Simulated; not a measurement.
# Bismuth, beta-Sn type under RPBE: from relaxation to bulk modulus, part 2 of 2

Aim: take bismuth in the beta-Sn type structure, relax it, solve it on a dense k-mesh, then scale the cell to 7 volumes from 88 to 112 % of the relaxed one and try a fit of the equation of state. Spin polarisation is left out. The k-meshes are 11×11×7 for the relaxation; 17×17×12 for the dense run; 12×12×8 for the volumes.

DFT, RPBE, plane waves (420 eV) with PAW, scalar-relativistic. The steps go on from the part before.

## Step 6: Volume × 0.96

Contents of input.yaml:

```yaml
crystal:
  lattice:
    - [-3.1542310991, 3.18258337, 1.6833681342]
    - [3.18258337, -3.1542310991, 1.6833681342]
    - [3.136235317, 3.136235317, -1.6314408982]
  atoms:
    - { symbol: Bi, position: [3.44176e-05, 0.9999655824, 0.0] }
    - { symbol: Bi, position: [0.7499655824, 0.2500344176, 0.5] }
hamiltonian:
  xc: rpbe
  pseudopotentials:
    kind: paw
    paw:
      Bi: "pseudopotentials/Bi.paw"
basis:
  ecutwfc: 420
  fft_grid_basis: typed
kpoints:
  mp_grid: { grid: [12, 12, 8], shift: [0, 0, 0] }
magnetization:
  spin_polarized: false
scf:
  occupations: { method: fermi_dirac, width: 0.1 }
  lower_state_search: "off"
output:
  stress: true
```

Output, cut to the lines that bear on the results:

```text
Warning: RAYON_NUM_THREADS=2 ignored (pool sized by the plan → 2); use --threads N
[...]
Pseudopotentials: kind: paw
Pseudopotential: Bi, paw, valence charge 15, recommended cutoff 420 eV (normal), <dir>
Functional definition: RPBE
[...]
Crystal: 2 atoms, lattice volume = 67.203 Å³
Basis set: ecut = 420 eV, 1287 PW (Γ)
Bands: 19, of which v1, the nominal top of the filled ones, is band 15 counted from 1 (14 counted from 0)
Symmetry: 4 space group operations
Space group: C2/c (ITA 15), of the structure as read, at distance tolerance 4.1e-5 Å
k-points: 320 of 1152
[...]
SCF iter   1: F=—  HF=-24824.124687 eV  |F-HF|=—  |Δ(HF+E_count)|=         —  Δρ=1.86e-3  dr2=2.21e-3  ethr=1.77e-3  ⟨swp⟩=5.9  Hψ=29392  notcnv=0
[...]
SCF iter   6: F=-24824.123298 eV  HF=-24824.123298 eV  |F-HF|=4.72e-9  |Δ(HF+E_count)|=   9.03e-8  Δρ=4.07e-6  dr2=1.02e-8  ethr=3.33e-10  ⟨swp⟩=5.0  Hψ=21516  notcnv=0
[...]
SCF converged after 6 iterations
Free energy (F): -24824.123298 eV
[...]
E sigma→0 (E₀):  -24824.103726 eV
Entropy (-TS):   -0.039145 eV (-19.572 meV/atom)
Fermi energy:    10.587940 eV
[...]
--- Stress (GPa, compression-positive) ---
        2.037836       0.158363      -0.126910
        0.158363       2.037836      -0.126910
       -0.126910      -0.126910       2.067511
  P = ⅓ Tr σ = 2.0477 GPa (20.477 kbar)
```

Wall time 7.6 s (2 threads of AMD EPYC 7R43 (Zen 3), shared host); peak memory 0.62 GiB.

## Step 7: Volume × 1.0

input.yaml, as its differences from that of step 6:

```diff
@@ -2,5 +2,5 @@
   lattice:
-    - [-3.1542310991, 3.18258337, 1.6833681342]
-    - [3.18258337, -3.1542310991, 1.6833681342]
-    - [3.136235317, 3.136235317, -1.6314408982]
+    - [-3.1974451143, 3.2261858207, 1.7064308376]
+    - [3.2261858207, -3.1974451143, 1.7064308376]
+    - [3.179202784, 3.179202784, -1.6537921811]
   atoms:
```

Output, cut to the lines that bear on the results:

```text
Warning: RAYON_NUM_THREADS=2 ignored (pool sized by the plan → 2); use --threads N
[...]
[... 3 set-up lines as earlier in the session ...]
[...]
Crystal: 2 atoms, lattice volume = 70.003 Å³
Basis set: ecut = 420 eV, 1349 PW (Γ)
Bands: 19, of which v1, the nominal top of the filled ones, is band 15 counted from 1 (14 counted from 0)
[... 2 set-up lines as earlier in the session ...]
k-points: 320 of 1152
[...]
SCF iter   1: F=—  HF=-24824.142479 eV  |F-HF|=—  |Δ(HF+E_count)|=         —  Δρ=1.86e-3  dr2=2.34e-3  ethr=1.77e-3  ⟨swp⟩=6.0  Hψ=29763  notcnv=0
[...]
SCF iter   6: F=-24824.141190 eV  HF=-24824.141190 eV  |F-HF|=6.88e-9  |Δ(HF+E_count)|=   1.39e-7  Δρ=4.62e-6  dr2=1.38e-8  ethr=3.33e-10  ⟨swp⟩=5.0  Hψ=22919  notcnv=0
[...]
SCF converged after 6 iterations
Free energy (F): -24824.141190 eV
[...]
E sigma→0 (E₀):  -24824.120935 eV
Entropy (-TS):   -0.040508 eV (-20.254 meV/atom)
Fermi energy:    9.967463 eV
[...]
--- Stress (GPa, compression-positive) ---
        0.067045       0.146516      -0.117661
        0.146516       0.067045      -0.117661
       -0.117661      -0.117661       0.083400
  P = ⅓ Tr σ = 0.0725 GPa (0.725 kbar)
```

Wall time 8.4 s (2 threads of AMD EPYC 7R43 (Zen 3), shared host); peak memory 0.64 GiB.

## Step 8: Volume × 1.04

input.yaml, as its differences from that of step 7:

```diff
@@ -2,5 +2,5 @@
   lattice:
-    - [-3.1974451143, 3.2261858207, 1.7064308376]
-    - [3.2261858207, -3.1974451143, 1.7064308376]
-    - [3.179202784, 3.179202784, -1.6537921811]
+    - [-3.2395215857, 3.2686405027, 1.72888645]
+    - [3.2686405027, -3.2395215857, 1.72888645]
+    - [3.2210391972, 3.2210391972, -1.6755551003]
   atoms:
@@ -26 +26,5 @@
   stress: true
+  write_density: true
+  write_potential: true
+  elf: true
+  volumetric_format: npy
```

Output, cut to the lines that bear on the results:

```text
Warning: RAYON_NUM_THREADS=2 ignored (pool sized by the plan → 2); use --threads N
[...]
[... 3 set-up lines as earlier in the session ...]
[...]
Crystal: 2 atoms, lattice volume = 72.803 Å³
Basis set: ecut = 420 eV, 1429 PW (Γ)
Bands: 19, of which v1, the nominal top of the filled ones, is band 15 counted from 1 (14 counted from 0)
[... 1 set-up line as earlier in the session ...]
Space group: C2/c (ITA 15), of the structure as read, at distance tolerance 4.2e-5 Å
k-points: 320 of 1152
[...]
SCF iter   1: F=—  HF=-24824.129470 eV  |F-HF|=—  |Δ(HF+E_count)|=         —  Δρ=1.88e-3  dr2=2.49e-3  ethr=1.77e-3  ⟨swp⟩=6.0  Hψ=29738  notcnv=0
[...]
SCF iter   6: F=-24824.128181 eV  HF=-24824.128181 eV  |F-HF|=8.87e-9  |Δ(HF+E_count)|=   1.94e-7  Δρ=5.05e-6  dr2=1.73e-8  ethr=3.33e-10  ⟨swp⟩=11.2  Hψ=47853  notcnv=0
[...]
SCF converged after 6 iterations
Free energy (F): -24824.128181 eV
[...]
E sigma→0 (E₀):  -24824.107257 eV
Entropy (-TS):   -0.041849 eV (-20.924 meV/atom)
Fermi energy:    9.395286 eV
[...]
--- Stress (GPa, compression-positive) ---
       -1.504611       0.135523      -0.107872
        0.135523      -1.504611      -0.107872
       -0.107872      -0.107872      -1.497527
  P = ⅓ Tr σ = -1.5022 GPa (-15.022 kbar)
--- Band table (eV; the first three rows and the last of 320) ---
  k-point 0: bands = ["-13.5744", "-13.5425", "-13.5039", "-13.4960", "-13.4139", "-13.4133", "-13.4079", "-13.4073", "-13.3670", "-13.2915", "-3.2626", "0.2386", "6.6815", "6.7417", "12.3695", "12.5988", "12.6234", "13.2185", "13.2660"]
[...]
```

Run time: 11 s. Hardware: 2 threads of AMD EPYC 7R43 (Zen 3), shared host; peak memory 0.65 GiB.

## Step 9: Volume × 1.08

input.yaml, as its differences from that of step 8:

```diff
@@ -2,5 +2,5 @@
   lattice:
-    - [-3.2395215857, 3.2686405027, 1.72888645]
-    - [3.2686405027, -3.2395215857, 1.72888645]
-    - [3.2210391972, 3.2210391972, -1.6755551003]
+    - [-3.2805325417, 3.3100200917, 1.7507734121]
+    - [3.3100200917, -3.2805325417, 1.7507734121]
+    - [3.2618161741, 3.2618161741, -1.6967669103]
   atoms:
```

Output, cut to the lines that bear on the results:

```text
Warning: RAYON_NUM_THREADS=2 ignored (pool sized by the plan → 2); use --threads N
[...]
[... 3 set-up lines as earlier in the session ...]
[...]
Crystal: 2 atoms, lattice volume = 75.603 Å³
Basis set: ecut = 420 eV, 1497 PW (Γ)
Bands: 19, of which v1, the nominal top of the filled ones, is band 15 counted from 1 (14 counted from 0)
[... 2 set-up lines as earlier in the session ...]
k-points: 320 of 1152
[...]
SCF iter   1: F=—  HF=-24824.091661 eV  |F-HF|=—  |Δ(HF+E_count)|=         —  Δρ=1.86e-3  dr2=2.55e-3  ethr=1.77e-3  ⟨swp⟩=6.1  Hψ=30259  notcnv=0
[...]
SCF iter   6: F=-24824.090554 eV  HF=-24824.090554 eV  |F-HF|=9.94e-9  |Δ(HF+E_count)|=   2.29e-7  Δρ=5.41e-6  dr2=2.06e-8  ethr=3.33e-10  ⟨swp⟩=11.6  Hψ=47967  notcnv=0
[...]
SCF converged after 6 iterations
Free energy (F): -24824.090554 eV
[...]
E sigma→0 (E₀):  -24824.068942 eV
Entropy (-TS):   -0.043224 eV (-21.612 meV/atom)
Fermi energy:    8.866163 eV
[...]
--- Stress (GPa, compression-positive) ---
       -2.756874       0.125542      -0.098139
        0.125542      -2.756874      -0.098139
       -0.098139      -0.098139      -2.755540
  P = ⅓ Tr σ = -2.7564 GPa (-27.564 kbar)
--- Band table (eV; the first three rows and the last of 320) ---
  k-point 0: bands = ["-14.0666", "-14.0409", "-14.0061", "-13.9975", "-13.9278", "-13.9272", "-13.9224", "-13.9218", "-13.8852", "-13.8168", "-3.5762", "-0.3298", "6.2805", "6.3382", "11.9233", "11.9470", "11.9720", "12.5141", "12.5600"]
[...]
```

Run time: 11 s. Hardware: 2 threads of AMD EPYC 7R43 (Zen 3), shared host; peak memory 0.67 GiB.

## Step 10: Volume × 1.12

input.yaml, as its differences from that of step 9:

```diff
@@ -2,5 +2,5 @@
   lattice:
-    - [-3.2805325417, 3.3100200917, 1.7507734121]
-    - [3.3100200917, -3.2805325417, 1.7507734121]
-    - [3.2618161741, 3.2618161741, -1.6967669103]
+    - [-3.3205429794, 3.3503901691, 1.7721264118]
+    - [3.3503901691, -3.3205429794, 1.7721264118]
+    - [3.3015983409, 3.3015983409, -1.7174612292]
   atoms:
@@ -26,5 +26 @@
   stress: true
-  write_density: true
-  write_potential: true
-  elf: true
-  volumetric_format: npy
```

Output, cut to the lines that bear on the results:

```text
Warning: RAYON_NUM_THREADS=2 ignored (pool sized by the plan → 2); use --threads N
[...]
[... 3 set-up lines as earlier in the session ...]
[...]
Crystal: 2 atoms, lattice volume = 78.403 Å³
Basis set: ecut = 420 eV, 1537 PW (Γ)
Bands: 19, of which v1, the nominal top of the filled ones, is band 15 counted from 1 (14 counted from 0)
[... 1 set-up line as earlier in the session ...]
Space group: C2/c (ITA 15), of the structure as read, at distance tolerance 4.3e-5 Å
k-points: 320 of 1152
[...]
SCF iter   1: F=—  HF=-24824.034349 eV  |F-HF|=—  |Δ(HF+E_count)|=         —  Δρ=1.86e-3  dr2=2.70e-3  ethr=1.77e-3  ⟨swp⟩=6.1  Hψ=30046  notcnv=0
[...]
SCF iter   6: F=-24824.033344 eV  HF=-24824.033344 eV  |F-HF|=1.35e-8  |Δ(HF+E_count)|=   2.75e-7  Δρ=5.54e-6  dr2=2.36e-8  ethr=3.33e-10  ⟨swp⟩=5.0  Hψ=23496  notcnv=0
[...]
SCF converged after 6 iterations
Free energy (F): -24824.033344 eV
[...]
E sigma→0 (E₀):  -24824.011015 eV
Entropy (-TS):   -0.044659 eV (-22.330 meV/atom)
Fermi energy:    8.375478 eV
[...]
--- Stress (GPa, compression-positive) ---
       -3.752105       0.116645      -0.088796
        0.116645      -3.752105      -0.088796
       -0.088796      -0.088796      -3.753152
  P = ⅓ Tr σ = -3.7525 GPa (-37.525 kbar)
```

It took 9 s on 2 threads of AMD EPYC 7R43 (Zen 3), shared host; peak memory 0.66 GiB.

## Step 11: Energy and pressure against volume

All volumes keep the relaxed shape and fractional coordinates.

| V (Å³/atom) | E − E₀ (meV/atom) | P from the stress (GPa) | P from the fit (GPa) |
| --- | --- | --- | --- |
| 30.801 | 88.8 | 7.65 | 7.60 |
| 32.201 | 36.5 | 4.53 | 4.48 |
| 33.601 | 8.6 | 2.05 | 2.01 |
| 35.001 | 0.0 | 0.07 | 0.03 |
| 36.401 | 6.8 | -1.50 | -1.54 |
| 37.802 | 26.0 | -2.76 | -2.80 |
| 39.202 | 55.0 | -3.75 | -3.80 |

Fit (Birch-Murnaghan, third order): V₀ = 35.029 Å³/atom, B₀ = 44 GPa, B₀′ = 4.6, largest residual 0.01 meV/atom.

## Step 12: Results

This closing draws on all 2 parts.

```
                      quantity                                               value
space group (spins left aside)                                       C2/c (No. 15)
             conventional cell  a = 3.413 Å, b = 9.084 Å, c = 4.791 Å, β = 109.51°
                        volume                                      35.001 Å³/atom
             shortest distance                                             3.301 Å
               gap on the mesh                        none (levels filled in part)
   relative to A7 rhombohedral                                        +62 meV/atom
                   V₀, B₀, B₀′                         35.029 Å³/atom, 44 GPa, 4.6
```

From the guessed start the volume grew by 4.7 % in 8 steps. The cell has left its prototype: it ends as C2/c. What follows belongs to that structure, not to the type named at the start. The mesh has less symmetry than the lattice, which may have let the distortion in. Against the reference form of bismuth (A7 rhombohedral, computed apart with the same settings) it stands 62 meV/atom higher. Levels at the Fermi energy are filled in part, as in a metal. The fitted modulus is 44 GPa; letting shape and positions relax at each volume could only lower it.
